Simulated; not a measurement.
# AlIr: structure types compared, part 2 of 4

Which of 2 starting structures gives the lowest energy for AlIr? Each is relaxed alike.

DFT PBE, scalar-relativistic, plane waves, PAW. Earlier steps stand in the parts before.

**3. Coarse relaxation (candidate A)**

File input.yaml:

```yaml
crystal:
  lattice:
    - [1.7192865153, -4.5363607042, 0.0]
    - [1.7192865153, 4.5363607042, 0.0]
    - [0.0, 0.0, 3.415339429]
  atoms:
    - { symbol: Al, position: [0.854, 0.146, 0.75] }
    - { symbol: Al, position: [0.146, 0.854, 0.25] }
    - { symbol: Ir, position: [0.55, 0.45, 0.75] }
    - { symbol: Ir, position: [0.45, 0.55, 0.25] }
basis:
  ecutwfc: 420
kpoints:
  mp_grid: { grid: [6, 6, 6] }
hamiltonian:
  xc: pbe
scf:
  occupations: { method: gaussian, width: 0.1 }
  lower_state_search: "off"
output:
  forces: true
  stress: true
  eigenvalues: true
relax:
  adjacent_minimum: "off"
  f_tol: 0.04
  max_steps: 70
  cell: { stress_tol: 0.4 }
```

Started as:

```
$ dft run input.yaml --threads 1 --pin off --max-ram 2560MiB --backend cpu --events-out ev --progress --plain --runs-dir out
```

Log:

```text
Warning: RAYON_NUM_THREADS=1 ignored (pool sized by the plan → 1); use --threads N
Engine: dft, x86_64-unknown-linux-gnu
Pseudopotentials: kind: paw
Pseudopotential: Al, paw, valence charge 3, recommended cutoff 420 eV (normal), Al.paw
Pseudopotential: Ir, paw, valence charge 17, recommended cutoff 420 eV (normal), Ir.paw
Functional definition: PBE
  parameter kappa = 0.804
  parameter beta = 0.06672455060314922
  exchange = pbe_x(kappa = kappa, mu = beta*pi^2/3)
  correlation = pbe_c(beta = beta)
Crystal: 4 atoms, lattice volume = 53.275 Å³
Basis set: ecut = 420 eV, 1021 PW (Γ), exchange–correlation on 72×72×48 points (8 copies of the dense FFT grid, shifted against one another)
Bands: 24, of which v1, the nominal top of the filled ones, is band 20 counted from 1 (19 counted from 0)
Symmetry: 8 space group operations
Space group: Cmcm (ITA 63), of the structure as read, at distance tolerance 3.8e-5 Å
k-points: 52 of 216
Non-local potential: Al, projectors of the file, l = 0: 2, l = 1: 2, l = 2: 1
Non-local potential: Ir, projectors of the file, l = 0: 3, l = 1: 2, l = 2: 2, l = 3: 1
PAW form: soft (Blöchl's): semilocal exchange-correlation on the pseudo side does not see the compensation charge
PAW one-centre angular grid: Al, 110 points (default); XC on 64 Gauss nodes
PAW one-centre angular grid: Ir, 590 points (default); XC on 64 Gauss nodes
Initial density: superposition of atomic densities (neutral atoms: chi_scale 0, normalization atom), corrected by the library's trained network
Initial wavefunctions: pseudopotential atomic-orbital guess
Functional: x = pbe(κ = 0.804, μ = 0.2195149727645171), c = pbe(β = 0.06672455060314922)
SCF iter   1: F=—  HF=-24935.312315 eV  |F-HF|=—  |Δ(HF+E_count)|=         —  Δρ=1.46e-2  dr2=1.25e-1  ethr=1.77e-3  ⟨swp⟩=5.2  Hψ=5545  notcnv=0
preconditioner: auto → Kerker (q_TF=auto, 2.601 Å⁻¹)  [metal: Δε(μ)=0.042 eV  Ē_g=8.557 eV  σ=0.100 eV  W_gap=0.22  n_scr=12 (ndim 8)  ℏωp=24.9 eV  f_vac=0.000  D(μ)=1.18/eV (n_scr^D=8)]
SCF iter   2: F=—  HF=-24935.291444 eV  |F-HF|=—  |Δ(HF+E_count)|=   2.09e-2  Δρ=7.31e-3  dr2=2.07e-2  ethr=3.12e-4  ⟨swp⟩=1.2  Hψ=1678  notcnv=0
SCF iter   3: F=—  HF=-24935.285287 eV  |F-HF|=—  |Δ(HF+E_count)|=   6.16e-3  Δρ=2.33e-3  dr2=2.71e-3  ethr=5.18e-5  ⟨swp⟩=2.3  Hψ=1839  notcnv=0
SCF iter   4: F=—  HF=-24935.284607 eV  |F-HF|=—  |Δ(HF+E_count)|=   6.80e-4  Δρ=3.94e-4  dr2=1.12e-4  ethr=6.78e-6  ⟨swp⟩=2.1  Hψ=1780  notcnv=0
SCF iter   5: F=—  HF=-24935.284569 eV  |F-HF|=—  |Δ(HF+E_count)|=   3.88e-5  Δρ=6.76e-5  dr2=2.76e-6  ethr=2.80e-7  ⟨swp⟩=2.0  Hψ=1852  notcnv=0
SCF iter   6: F=—  HF=-24935.284631 eV  |F-HF|=—  |Δ(HF+E_count)|=   6.22e-5  Δρ=1.45e-5  dr2=1.77e-7  ethr=6.91e-9  ⟨swp⟩=2.0  Hψ=1849  notcnv=0
SCF iter   7: F=-24935.284631 eV  HF=-24935.284631 eV  |F-HF|=9.09e-10  |Δ(HF+E_count)|=   2.02e-8  Δρ=2.34e-6  dr2=2.76e-9  ethr=2.50e-10  ⟨swp⟩=4.9  Hψ=4768  notcnv=0
SCF 1 converged in 7 iterations: F = -24935.284631 eV  dr2 = 2.76e-9
relax step   1: F+E_penalty+E_count = -24935.28463067 eV  Δ(F+E_penalty+E_count) = +0.000e0 eV  max|allowed force component| = 2.596e1 eV/Å  Δτ_max = 0.0000 Å  P = +145.318 GPa  Ω = 53.275 Å³  (7 SCF iters, dr2 threshold 1.00e-7 eV, accepted)
Crystal: 4 atoms, lattice volume = 57.120 Å³
Basis set: ecut = 420 eV, 1129 PW (Γ), exchange–correlation on 72×72×48 points (8 copies of the dense FFT grid, shifted against one another)
Initial density: handed on by an earlier stage of this run
Initial wavefunctions: those handed on with the density
iter 1 solved again at ethr=5.18e-4 eV; its pass at ethr=3.10e-3 eV (dr2=2.07e-1 eV) is discarded
SCF iter   1: F=—  HF=-24944.042289 eV  |F-HF|=—  |Δ(HF+E_count)|=         —  Δρ=2.49e-2  dr2=2.06e-1  ethr=5.18e-4  ⟨swp⟩=1.0  Hψ=7109  notcnv=0
preconditioner: auto → Kerker (q_TF=auto, 2.571 Å⁻¹)  [metal: Δε(μ)=0.009 eV  Ē_g=7.216 eV  σ=0.100 eV  W_gap=0.05  n_scr=12 (ndim 8)  ℏωp=24.1 eV  f_vac=0.000  D(μ)=2.71/eV (n_scr^D=26)]
SCF iter   2: F=—  HF=-24944.031042 eV  |F-HF|=—  |Δ(HF+E_count)|=   1.12e-2  Δρ=1.35e-2  dr2=7.71e-2  ethr=5.16e-4  ⟨swp⟩=1.0  Hψ=1248  notcnv=0
SCF iter   3: F=—  HF=-24944.020150 eV  |F-HF|=—  |Δ(HF+E_count)|=   1.09e-2  Δρ=1.41e-3  dr2=2.10e-3  ethr=1.93e-4  ⟨swp⟩=2.1  Hψ=1773  notcnv=0
SCF iter   4: F=—  HF=-24944.019572 eV  |F-HF|=—  |Δ(HF+E_count)|=   5.78e-4  Δρ=3.00e-4  dr2=7.64e-5  ethr=5.26e-6  ⟨swp⟩=2.1  Hψ=1742  notcnv=0
SCF iter   5: F=—  HF=-24944.019588 eV  |F-HF|=—  |Δ(HF+E_count)|=   1.69e-5  Δρ=6.91e-5  dr2=2.60e-6  ethr=1.91e-7  ⟨swp⟩=2.1  Hψ=1804  notcnv=0
SCF iter   6: F=-24944.019589 eV  HF=-24944.019589 eV  |F-HF|=1.17e-9  |Δ(HF+E_count)|=   1.53e-7  Δρ=1.43e-5  dr2=1.04e-7  ethr=1.00e-9  ⟨swp⟩=5.7  Hψ=5115  notcnv=0
SCF 2 converged in 6 iterations: F = -24944.019589 eV  dr2 = 1.04e-7
relax step   2: F+E_penalty+E_count = -24944.01958864 eV  Δ(F+E_penalty+E_count) = -8.735e0 eV  max|allowed force component| = 9.360e0 eV/Å  Δτ_max = 0.1575 Å  P = +52.674 GPa  Ω = 57.120 Å³  energy of the carried Pulay correction = -2.800e-3 eV  (6 SCF iters, dr2 threshold 4.00e-7 eV, accepted)
Crystal: 4 atoms, lattice volume = 59.692 Å³
Basis set: ecut = 420 eV, 1179 PW (Γ), exchange–correlation on 72×72×48 points (8 copies of the dense FFT grid, shifted against one another)
iter 1 solved again at ethr=5.27e-4 eV; its pass at ethr=3.10e-3 eV (dr2=2.11e-1 eV) is discarded
SCF iter   1: F=—  HF=-24946.167562 eV  |F-HF|=—  |Δ(HF+E_count)|=         —  Δρ=1.46e-2  dr2=2.09e-1  ethr=5.27e-4  ⟨swp⟩=1.0  Hψ=6346  notcnv=0
preconditioner: auto → Kerker (q_TF=auto, 2.552 Å⁻¹)  [metal: Δε(μ)=0.032 eV  Ē_g=6.534 eV  σ=0.100 eV  W_gap=0.17  n_scr=12 (ndim 8)  ℏωp=23.5 eV  f_vac=0.000  D(μ)=2.20/eV (n_scr^D=12)]
SCF iter   2: F=—  HF=-24946.139081 eV  |F-HF|=—  |Δ(HF+E_count)|=   2.85e-2  Δρ=8.19e-3  dr2=7.61e-2  ethr=5.24e-4  ⟨swp⟩=1.0  Hψ=1248  notcnv=0
SCF iter   3: F=—  HF=-24946.123779 eV  |F-HF|=—  |Δ(HF+E_count)|=   1.53e-2  Δρ=1.11e-3  dr2=8.18e-4  ethr=1.90e-4  ⟨swp⟩=2.0  Hψ=1872  notcnv=0
SCF iter   4: F=—  HF=-24946.123588 eV  |F-HF|=—  |Δ(HF+E_count)|=   1.91e-4  Δρ=2.64e-4  dr2=1.18e-4  ethr=2.05e-6  ⟨swp⟩=2.3  Hψ=2078  notcnv=0
SCF iter   5: F=—  HF=-24946.123528 eV  |F-HF|=—  |Δ(HF+E_count)|=   6.08e-5  Δρ=7.22e-5  dr2=2.79e-6  ethr=2.95e-7  ⟨swp⟩=2.0  Hψ=1818  notcnv=0
SCF iter   6: F=-24946.123528 eV  HF=-24946.123528 eV  |F-HF|=6.77e-9  |Δ(HF+E_count)|=   2.73e-7  Δρ=1.57e-5  dr2=1.36e-7  ethr=1.00e-9  ⟨swp⟩=5.7  Hψ=5145  notcnv=0
SCF 3 converged in 6 iterations: F = -24946.123528 eV  dr2 = 1.36e-7
relax step   3: F+E_penalty+E_count = -24946.12352789 eV  Δ(F+E_penalty+E_count) = -2.104e0 eV  max|allowed force component| = 3.907e0 eV/Å  Δτ_max = 0.0892 Å  P = +20.445 GPa  Ω = 59.692 Å³  energy of the carried Pulay correction = -4.567e-3 eV  (6 SCF iters, dr2 threshold 4.00e-7 eV, accepted)
[... from here on, the SCF cycles and remarks between the steps are left out ...]
relax step   4: F+E_penalty+E_count = -24946.98843737 eV  Δ(F+E_penalty+E_count) = -8.649e-1 eV  max|allowed force component| = 1.316e0 eV/Å  Δτ_max = 0.0699 Å  P = +6.688 GPa  Ω = 60.332 Å³  energy of the carried Pulay correction = -4.995e-3 eV  (6 SCF iters, dr2 threshold 4.00e-7 eV, accepted)
relax step   5: F+E_penalty+E_count = -24947.44256782 eV  Δ(F+E_penalty+E_count) = -4.541e-1 eV  max|allowed force component| = 3.683e-1 eV/Å  Δτ_max = 0.0381 Å  P = +2.625 GPa  Ω = 59.811 Å³  energy of the carried Pulay correction = -4.647e-3 eV  (6 SCF iters, dr2 threshold 4.00e-7 eV, accepted)
relax step   6: F+E_penalty+E_count = -24947.62748807 eV  Δ(F+E_penalty+E_count) = -1.849e-1 eV  max|allowed force component| = 2.274e-1 eV/Å  Δτ_max = 0.0146 Å  P = +1.910 GPa  Ω = 58.930 Å³  energy of the carried Pulay correction = -4.053e-3 eV  (6 SCF iters, dr2 threshold 4.00e-7 eV, accepted)
relax step   7: F+E_penalty+E_count = -24947.65929851 eV  Δ(F+E_penalty+E_count) = -3.181e-2 eV  max|allowed force component| = 2.272e-1 eV/Å  Δτ_max = 0.0362 Å  P = -3.267 GPa  Ω = 59.920 Å³  energy of the carried Pulay correction = -4.720e-3 eV  (6 SCF iters, dr2 threshold 4.00e-7 eV, accepted)
relax step   8: F+E_penalty+E_count = -24947.68595631 eV  Δ(F+E_penalty+E_count) = -2.666e-2 eV  max|allowed force component| = 1.089e-1 eV/Å  Δτ_max = 0.0404 Å  P = -0.353 GPa  Ω = 58.922 Å³  energy of the carried Pulay correction = -4.047e-3 eV  (6 SCF iters, dr2 threshold 4.00e-7 eV, accepted)
relax step   9: F+E_penalty+E_count = -24947.70020307 eV  Δ(F+E_penalty+E_count) = -1.425e-2 eV  max|allowed force component| = 1.180e-1 eV/Å  Δτ_max = 0.0405 Å  P = +0.864 GPa  Ω = 58.668 Å³  energy of the carried Pulay correction = -3.874e-3 eV  (6 SCF iters, dr2 threshold 4.00e-7 eV, accepted)
relax step  10: F+E_penalty+E_count = -24947.70556410 eV  Δ(F+E_penalty+E_count) = -5.361e-3 eV  max|allowed force component| = 2.846e-1 eV/Å  Δτ_max = 0.0979 Å  P = +1.200 GPa  Ω = 58.524 Å³  energy of the carried Pulay correction = -3.775e-3 eV  (6 SCF iters, dr2 threshold 4.00e-7 eV, accepted)
relax step  11: F+E_penalty+E_count = -24947.72004459 eV  Δ(F+E_penalty+E_count) = -1.448e-2 eV  max|allowed force component| = 2.084e-1 eV/Å  Δτ_max = 0.0517 Å  P = -0.391 GPa  Ω = 58.940 Å³  energy of the carried Pulay correction = -4.059e-3 eV  (6 SCF iters, dr2 threshold 4.00e-7 eV, accepted)
relax step  12: F+E_penalty+E_count = -24947.74665853 eV  Δ(F+E_penalty+E_count) = -2.661e-2 eV  max|allowed force component| = 1.025e-1 eV/Å  Δτ_max = 0.1032 Å  P = -1.698 GPa  Ω = 59.064 Å³  energy of the carried Pulay correction = -4.144e-3 eV  (6 SCF iters, dr2 threshold 4.00e-7 eV, accepted)
relax step  13: F+E_penalty+E_count = -24947.77378049 eV  Δ(F+E_penalty+E_count) = -2.712e-2 eV  max|allowed force component| = 8.726e-1 eV/Å  Δτ_max = 0.1971 Å  P = -2.806 GPa  Ω = 59.042 Å³  energy of the carried Pulay correction = -4.129e-3 eV  (6 SCF iters, dr2 threshold 4.00e-7 eV, accepted)
relax step  14: F+E_penalty+E_count = -24947.80418473 eV  Δ(F+E_penalty+E_count) = -3.040e-2 eV  max|allowed force component| = 1.052e0 eV/Å  Δτ_max = 0.1521 Å  P = -2.652 GPa  Ω = 58.496 Å³  energy of the carried Pulay correction = -3.756e-3 eV  (6 SCF iters, dr2 threshold 4.00e-7 eV, accepted)
relax step  15: F+E_penalty+E_count = -24947.94645355 eV  Δ(F+E_penalty+E_count) = -1.423e-1 eV  max|allowed force component| = 5.423e-1 eV/Å  Δτ_max = 0.0805 Å  P = +2.571 GPa  Ω = 56.911 Å³  energy of the carried Pulay correction = -2.653e-3 eV  (6 SCF iters, dr2 threshold 4.00e-7 eV, accepted)
relax step  16: F+E_penalty+E_count = -24948.03618512 eV  Δ(F+E_penalty+E_count) = -8.973e-2 eV  max|allowed force component| = 4.852e-1 eV/Å  Δτ_max = 0.0841 Å  P = +3.386 GPa  Ω = 56.144 Å³  energy of the carried Pulay correction = -2.109e-3 eV  (6 SCF iters, dr2 threshold 4.00e-7 eV, accepted)
relax step  17: F+E_penalty+E_count = -24947.94926813 eV  Δ(F+E_penalty+E_count) = +8.692e-2 eV  max|allowed force component| = 9.674e-1 eV/Å  Δτ_max = 0.1345 Å  P = +0.501 GPa  Ω = 56.268 Å³  energy of the carried Pulay correction = -2.197e-3 eV  (6 SCF iters, dr2 threshold 4.00e-7 eV, rejected (line search))
relax step  18: F+E_penalty+E_count = -24948.06815514 eV  Δ(F+E_penalty+E_count) = -3.197e-2 eV  max|allowed force component| = 5.814e-2 eV/Å  Δτ_max = 0.0385 Å  P = -1.752 GPa  Ω = 57.230 Å³  energy of the carried Pulay correction = -2.878e-3 eV  (7 SCF iters, accepted)
relax step  19: F+E_penalty+E_count = -24948.07509640 eV  Δ(F+E_penalty+E_count) = -6.941e-3 eV  max|allowed force component| = 2.938e-2 eV/Å  Δτ_max = 0.0230 Å  P = +0.293 GPa  Ω = 56.637 Å³  energy of the carried Pulay correction = -2.460e-3 eV  (6 SCF iters, dr2 threshold 4.00e-7 eV, accepted)
relax step  20: F+E_penalty+E_count = -24948.07522969 eV  Δ(F+E_penalty+E_count) = -1.333e-4 eV  max|allowed force component| = 1.105e-3 eV/Å  Δτ_max = 0.0039 Å  P = -0.052 GPa  Ω = 56.729 Å³  energy of the carried Pulay correction = -2.525e-3 eV  (6 SCF iters, dr2 threshold 4.00e-7 eV, accepted)
relax step  21: F+E_penalty+E_count = -24948.14535948 eV  Δ(F+E_penalty+E_count) = -7.013e-2 eV  max|allowed force component| = 6.993e-3 eV/Å  Δτ_max = 0.0000 Å  P = +1.764 GPa  Ω = 56.729 Å³  stress off target by 4.61e0 GPa  SCF on the basis re-selected at this cell (its energy is not comparable with the rows above)  (6 SCF iters)
relax step  22: F+E_penalty+E_count = -24948.15598758 eV  Δ(F+E_penalty+E_count) = -1.063e-2 eV  max|allowed force component| = 2.147e-2 eV/Å  Δτ_max = 0.0033 Å  P = +0.433 GPa  Ω = 57.063 Å³  energy of the carried Pulay correction = -1.398e-4 eV  (6 SCF iters, dr2 threshold 4.00e-7 eV, accepted)
relax step  23: F+E_penalty+E_count = -24948.15638020 eV  Δ(F+E_penalty+E_count) = -3.926e-4 eV  max|allowed force component| = 5.476e-3 eV/Å  Δτ_max = 0.0021 Å  P = -0.058 GPa  Ω = 57.204 Å³  energy of the carried Pulay correction = -2.030e-4 eV  (6 SCF iters, dr2 threshold 4.00e-7 eV, accepted)
iter 1 solved again at ethr=4.60e-8 eV; its pass at ethr=3.10e-3 eV (dr2=1.84e-5 eV) is discarded
SCF iter   1: F=—  HF=-24948.156640 eV  |F-HF|=—  |Δ(HF+E_count)|=         —  Δρ=7.22e-5  dr2=1.22e-7  ethr=4.60e-8  ⟨swp⟩=3.0  Hψ=8455  notcnv=0
preconditioner: auto → Kerker (q_TF=auto, 2.570 Å⁻¹)  [metal: Δε(μ)=0.085 eV  Ē_g=6.697 eV  σ=0.100 eV  W_gap=0.41  n_scr=12 (ndim 8)  ℏωp=24.1 eV  f_vac=0.000  D(μ)=1.25/eV (n_scr^D=4)]
SCF iter   2: F=—  HF=-24948.156578 eV  |F-HF|=—  |Δ(HF+E_count)|=   6.17e-5  Δρ=3.67e-5  dr2=3.06e-8  ethr=3.05e-10  ⟨swp⟩=2.0  Hψ=1859  notcnv=0
iter 3 did not close the SCF: its close was put off for the readings that it lacked (scf_convergence_deferred on its scf_iter line)
SCF iter   3: F=-24948.156579 eV  HF=-24948.156579 eV  |F-HF|=8.55e-10  |Δ(HF+E_count)|=   1.48e-6  Δρ=1.39e-6  dr2=3.30e-10  ethr=7.66e-11  ⟨swp⟩=2.0  Hψ=2298  notcnv=0
iter 4 did not close the SCF: its close was put off for the readings that it lacked (scf_convergence_deferred on its scf_iter line)
SCF iter   4: F=-24948.156579 eV  HF=-24948.156579 eV  |F-HF|=2.55e-11  |Δ(HF+E_count)|=  9.50e-10  Δρ=4.03e-7  dr2=3.43e-11  ethr=1.00e-12  ⟨swp⟩=2.0  Hψ=1884  notcnv=0
iter 5 did not close the SCF: its close was put off for the readings that it lacked (scf_convergence_deferred on its scf_iter line)
SCF iter   5: F=-24948.156579 eV  HF=-24948.156579 eV  |F-HF|=7.28e-12  |Δ(HF+E_count)|=  2.55e-11  Δρ=6.51e-8  dr2=1.98e-12  ethr=1.00e-12  ⟨swp⟩=1.0  Hψ=1248  notcnv=0
iter 6 did not close the SCF: its close was put off for the readings that it lacked (scf_convergence_deferred on its scf_iter line)
SCF iter   6: F=-24948.156579 eV  HF=-24948.156579 eV  |F-HF|=0.00e0  |Δ(HF+E_count)|=    0.00e0  Δρ=1.48e-8  dr2=1.76e-13  ethr=1.00e-12  ⟨swp⟩=1.0  Hψ=1248  notcnv=0
SCF iter   7: F=-24948.156579 eV  HF=-24948.156579 eV  |F-HF|=7.28e-12  |Δ(HF+E_count)|=  7.28e-12  Δρ=2.19e-9  dr2=2.56e-15  ethr=1.00e-12  ⟨swp⟩=1.0  Hψ=2704  notcnv=0
SCF 24 converged in 7 iterations: F = -24948.156579 eV  dr2 = 2.56e-15
relax step  24: F+E_penalty+E_count = -24948.15657948 eV  Δ(F+E_penalty+E_count) = -1.993e-4 eV  max|allowed force component| = 5.493e-3 eV/Å  Δτ_max = 0.0000 Å  P = -0.063 GPa  Ω = 57.204 Å³  stress off target by 7.63e-2 GPa  SCF on the basis re-selected at this cell (its energy is not comparable with the rows above)  (7 SCF iters)
basis re-selected at this cell: Δ(F+E_penalty+E_count) = -1.993e-4 eV, ΔP = -0.005 GPa vs the last step (what re-selecting the basis moved, of the pressure what is left beyond the Pulay correction that the steps carried, after the strain that the cell walked since its last selection, with what the two solves' SCF thresholds leave and, on support functions, any second-order correction that the steps lacked; it is no measure of the basis error at this ecutwfc). This SCF's stress stands 7.63e-2 GPa from its target on what of the cell is left free (relax.cell.stress_tol is 4.00e-1 GPa) and its largest allowed force component is 5.49e-3 eV/Å (relax.f_tol is 4.00e-2 eV/Å): within both
SCF converged after 7 iterations
Free energy (F): -24948.156579 eV
Harris-Foulkes:  -24948.156579 eV  (|F-HF|=7.28e-12)
Internal energy: -24948.150313 eV  (E = F + TS)
E sigma→0 (E₀):  -24948.153446 eV
Entropy (-TS):   -0.006267 eV (-1.567 meV/atom)
Fermi energy:    16.774206 eV
--- Per-component energies (eV) ---
  E_band       = -364.225352
  E_kinetic    = 1301.261222
  E_local      = -3465.622385  (includes V_loc(G=0)·N_el)
  E_nonlocal   = 166.827168
  E_hartree    = 1384.077799
  E_xc         = -618.312686
  E_vxc        = -661.848102  (∫ρ·V_xc dr)
  E_paw        = -19382.889746  (= ΣΔE_a)
  E_vpaw       = -472.998978  (= ΣTr[D̂ρ^β])
  E_aug_tail   = 0.000126  (compensation charges beyond the density's cutoff)
  E_ewald      = -4333.491812
  E_smearing   = -0.006267  (= −TS)
  E_closure    = -0.000000  (closes the sum)
  Σ components = -24948.156579   (vs F -24948.156579, Δ=0.00e0)
--- Forces (eV/Å), atoms counted from 1 ---
  atom   1  Al     0.00000000    -0.00430667     0.00000000
  atom   2  Al     0.00000000     0.00430667     0.00000000
  atom   3  Ir     0.00000000     0.00549251     0.00000000
  atom   4  Ir    -0.00000000    -0.00549251     0.00000000
  max |Σ_I F_I| component: 8.67e-19 eV/Å
--- Stress (GPa, compression-positive) ---
       -0.045714      -0.000000       0.000000
        0.000000      -0.076296       0.000000
        0.000000       0.000000      -0.066917
  P = ⅓ Tr σ = -0.0630 GPa (-0.630 kbar)
--- Band table (eV; the first three rows and the last of 52) ---
  k-point 0: bands = ["-74.8255", "-74.8208", "-31.8013", "-31.7822", "-31.7409", "-31.7174", "-31.6505", "-31.6311", "5.7811", "9.8554", "11.5923", "12.4054", "12.7152", "13.1184", "15.1863", "15.4550", "15.6069", "15.7266", "15.7622", "15.8127", "16.0582", "16.7823", "20.7943", "22.0470"]
  k-point 1: bands = ["-74.8252", "-74.8211", "-31.7997", "-31.7837", "-31.7398", "-31.7200", "-31.6492", "-31.6324", "6.0605", "9.9505", "11.2717", "12.4827", "12.5166", "13.1585", "14.4411", "15.2278", "15.4657", "15.5135", "15.9435", "16.0251", "16.2732", "17.4320", "21.0316", "21.3328"]
  k-point 2: bands = ["-74.8243", "-74.8220", "-31.7957", "-31.7870", "-31.7371", "-31.7262", "-31.6457", "-31.6360", "6.8685", "9.4536", "11.0643", "12.0636", "12.7608", "13.2411", "13.9465", "14.9179", "15.0199", "15.1551", "16.3294", "16.4051", "16.4684", "17.5804", "20.6035", "20.8289"]
  k-point 51: bands = ["-74.8231", "-74.8231", "-31.8023", "-31.8023", "-31.7219", "-31.7219", "-31.6408", "-31.6408", "8.9010", "8.9010", "10.6067", "10.6067", "12.8948", "12.8948", "14.0448", "14.0448", "15.3286", "15.3286", "16.0629", "16.0629", "16.1182", "16.1182", "23.5521", "23.5521"]
--- Relaxed structure (22 steps of the walk, 21 accepted, 2 SCFs on fresh bases) ---
  F+E_penalty+E_count = -24948.15657948 eV   max|allowed force component| = 5.493e-3 eV/Å   (the final SCF, on the basis selected at the relaxed cell)
  cell:  # Å, volume = 57.2037 Å³
    - [1.4278870995345279, -4.800406117163287, -1.271316110727024e-33]
    - [1.4278870995345279, 4.800406117163287, -1.276466780471565e-32]
    - [-1.3941146186113275e-32, -4.326562609483431e-33, 4.172751705539309]
  atoms:
    - { symbol: Al, position: [0.9135109488749567, 0.08648905112504329, 0.75] }
    - { symbol: Al, position: [0.08648905112504329, 0.9135109488749567, 0.25] }
    - { symbol: Ir, position: [0.6500753520206219, 0.3499246479793782, 0.75] }
    - { symbol: Ir, position: [0.3499246479793783, 0.6500753520206219, 0.25] }
```

Run time: 81 s. Hardware: 1 thread of Intel Xeon Platinum 8488C (Sapphire Rapids), shared host; peak memory 0.41 GiB.

The steps of the relaxation:

| step | E - E(step 1) (eV/cell) | largest force component (eV/Å) | pressure (GPa) | volume (Å³) |
| --- | --- | --- | --- | --- |
| 1 | 0.0000 | 25.9578 | 145.32 | 53.27 |
| 2 | -8.7350 | 9.3603 | 52.67 | 57.12 |
| 3 | -10.8389 | 3.9070 | 20.44 | 59.69 |
| 4 | -11.7038 | 1.3164 | 6.69 | 60.33 |
| 5 | -12.1579 | 0.3683 | 2.62 | 59.81 |
| 6 | -12.3429 | 0.2274 | 1.91 | 58.93 |
| 7 | -12.3747 | 0.2272 | -3.27 | 59.92 |
| 8 | -12.4013 | 0.1089 | -0.35 | 58.92 |
| 9 | -12.4156 | 0.1180 | 0.86 | 58.67 |
| 10 | -12.4209 | 0.2846 | 1.20 | 58.52 |
| 11 | -12.4354 | 0.2084 | -0.39 | 58.94 |
| 12 | -12.4620 | 0.1025 | -1.70 | 59.06 |
| 13 | -12.4891 | 0.8726 | -2.81 | 59.04 |
| 14 | -12.5196 | 1.0520 | -2.65 | 58.50 |
| 15 | -12.6618 | 0.5423 | 2.57 | 56.91 |
| 16 | -12.7516 | 0.4852 | 3.39 | 56.14 |
| 17 | -12.6646 | 0.9674 | 0.50 | 56.27 |
| 18 | -12.7835 | 0.0581 | -1.75 | 57.23 |
| 19 | -12.7905 | 0.0294 | 0.29 | 56.64 |
| 20 | -12.7906 | 0.0011 | -0.05 | 56.73 |
| 21 | -12.8607 | 0.0070 | 1.76 | 56.73 |
| 22 | -12.8714 | 0.0215 | 0.43 | 57.06 |
| 23 | -12.8717 | 0.0055 | -0.06 | 57.20 |
| 24 | -12.8719 | 0.0055 | -0.06 | 57.20 |

Step 1 is the start. Steps 21, 24 each repeat the geometry before them on a plane-wave basis chosen anew, so the energy can jump there without any move. Step 17 was tried and not accepted.

Lengths and angles in the start's conventional setting:

|  | before | after | change |
| --- | --- | --- | --- |
| a (Å) | 3.439 | 2.856 | -16.9 % |
| b (Å) | 9.073 | 9.601 | +5.8 % |
| c (Å) | 3.415 | 4.173 | +22.2 % |
| volume (Å³/atom) | 13.32 | 14.30 | +7.4 % |
| shortest distance (Å) | 1.934 | 2.529 | +30.8 % |
| space group (0.01 Å) | Cmcm | Cmcm | same |

Forces and stress were held to the start's 8 operations: a distortion of lower symmetry was not tested.

[end of part 2 of 4]
